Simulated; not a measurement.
A first try at energies of removing a hydrogen of CH3FSSi, SMILES CS[Si]F, using the program, Python API.

Run as a notebook:

**Cell 1**
```python
import dft as az
```

**Cell 2**
```python
BASIS_SET = "aug-cc-pVDZ"
FUNCTIONAL = "r2scan0"
```

**Cell 3**
```python
def single_point(molecule, charge=0, unpaired=0):
    calc = (
        molecule.calculation()
        .basis(gaussian=BASIS_SET)  # atom-centred Gaussian functions
        .functional(FUNCTIONAL)  # level of theory
    )
    if charge:
        calc = calc.charge(charge)
    if unpaired:
        calc = calc.spin("collinear", total=unpaired)
    report = calc.run(threads=1).report
    if report["published_state_doubts"]:
        print("  doubts:", report["published_state_doubts"])
    return report["free_energy_ev"]
```

**Cell 4**
```python
GEOMETRY = """
C    -0.46210    0.69500   -0.05190
S     0.96640    0.46950    0.93600
Si    1.47990   -1.55520    0.46570
F     0.51170   -2.10870   -0.57350
H    -1.30130    0.03570    0.20490
H    -0.87330    1.77460    0.09670
H    -0.87542    2.06489   -3.68033
"""
```

**Cell 5**
```python
def without(molecule, index):
    rest = az.Crystal.molecule()
    for i, site in enumerate(molecule.cartesian_sites):
        if i != index:
            rest = rest.atom(site.symbol, site.position_ang)
    return rest
```

**Cell 6**
```python
ch3fssi = az.Crystal.molecule()
for line in GEOMETRY.strip().splitlines():
    symbol, *xyz = line.split()
    ch3fssi = ch3fssi.atom(symbol, [float(v) for v in xyz])
```

**Cell 7**
```python
whole = single_point(ch3fssi, 0)
hydrogen = single_point(az.Crystal.molecule().atom("H", (0, 0, 0)), 0, 1)
print(f"E(molecule) = {whole:.5f} eV, E(H) = {hydrogen:.5f} eV")
for index in [6]:
    radical = single_point(without(ch3fssi, index), 0, 1)
    print(f"H{index}: homolysis {96.485332 * (radical + hydrogen - whole):.1f} kJ/mol")
    anion = single_point(without(ch3fssi, index), -1)
    print(f"H{index}: loss of a proton {96.485332 * (anion - whole):.1f} kJ/mol")
```
Output:
```text
E(molecule) = -22506.44089 eV, E(H) = -13.58985 eV
H6: homolysis -213.5 kJ/mol
H6: loss of a proton 993.2 kJ/mol
```

The session ran to its end, but the result can't be trusted. Why?

The fault: one atom is pulled far from the rest. The change:

```diff
--- before
+++ after
@@
 H    -0.87330    1.77460    0.09670
-H    -0.87542    2.06489   -3.68033
+H    -0.26010    0.62110   -1.12360
 """
```

Notebook, run cell by cell (the value of a cell's last expression is shown):

(earlier cells as before)

```python
GEOMETRY = """
C    -0.46210    0.69500   -0.05190
S     0.96640    0.46950    0.93600
Si    1.47990   -1.55520    0.46570
F     0.51170   -2.10870   -0.57350
H    -1.30130    0.03570    0.20490
H    -0.87330    1.77460    0.09670
H    -0.26010    0.62110   -1.12360
"""
```

```python
def without(molecule, index):
    rest = az.Crystal.molecule()
    for i, site in enumerate(molecule.cartesian_sites):
        if i != index:
            rest = rest.atom(site.symbol, site.position_ang)
    return rest
```

```python
ch3fssi = az.Crystal.molecule()
for line in GEOMETRY.strip().splitlines():
    symbol, *xyz = line.split()
    ch3fssi = ch3fssi.atom(symbol, [float(v) for v in xyz])
```

```python
whole = single_point(ch3fssi, 0)
hydrogen = single_point(az.Crystal.molecule().atom("H", (0, 0, 0)), 0, 1)
print(f"E(molecule) = {whole:.5f} eV, E(H) = {hydrogen:.5f} eV")
for index in [6]:
    radical = single_point(without(ch3fssi, index), 0, 1)
    print(f"H{index}: homolysis {96.485332 * (radical + hydrogen - whole):.1f} kJ/mol")
    anion = single_point(without(ch3fssi, index), -1)
    print(f"H{index}: loss of a proton {96.485332 * (anion - whole):.1f} kJ/mol")
```

    E(molecule) = -22513.16486 eV, E(H) = -13.58985 eV
    H6: homolysis 435.3 kJ/mol
    H6: loss of a proton 1641.9 kJ/mol

What to keep in mind:
- Total energies depend on the basis set; only differences at equal settings carry meaning.
- The geometry is a force-field or estimated start, not a minimum of this method, and the basis set is short of its limit. All parts are taken at fixed geometry, without zero-point energy.
- Hardware and time: 48 s on 1 thread of AMD EPYC 7R43 64-Core Processor (Zen 3), with other jobs on the host, peak memory 0.47 GiB.

(Lines on the test bed's own set-up are left out of the output.)
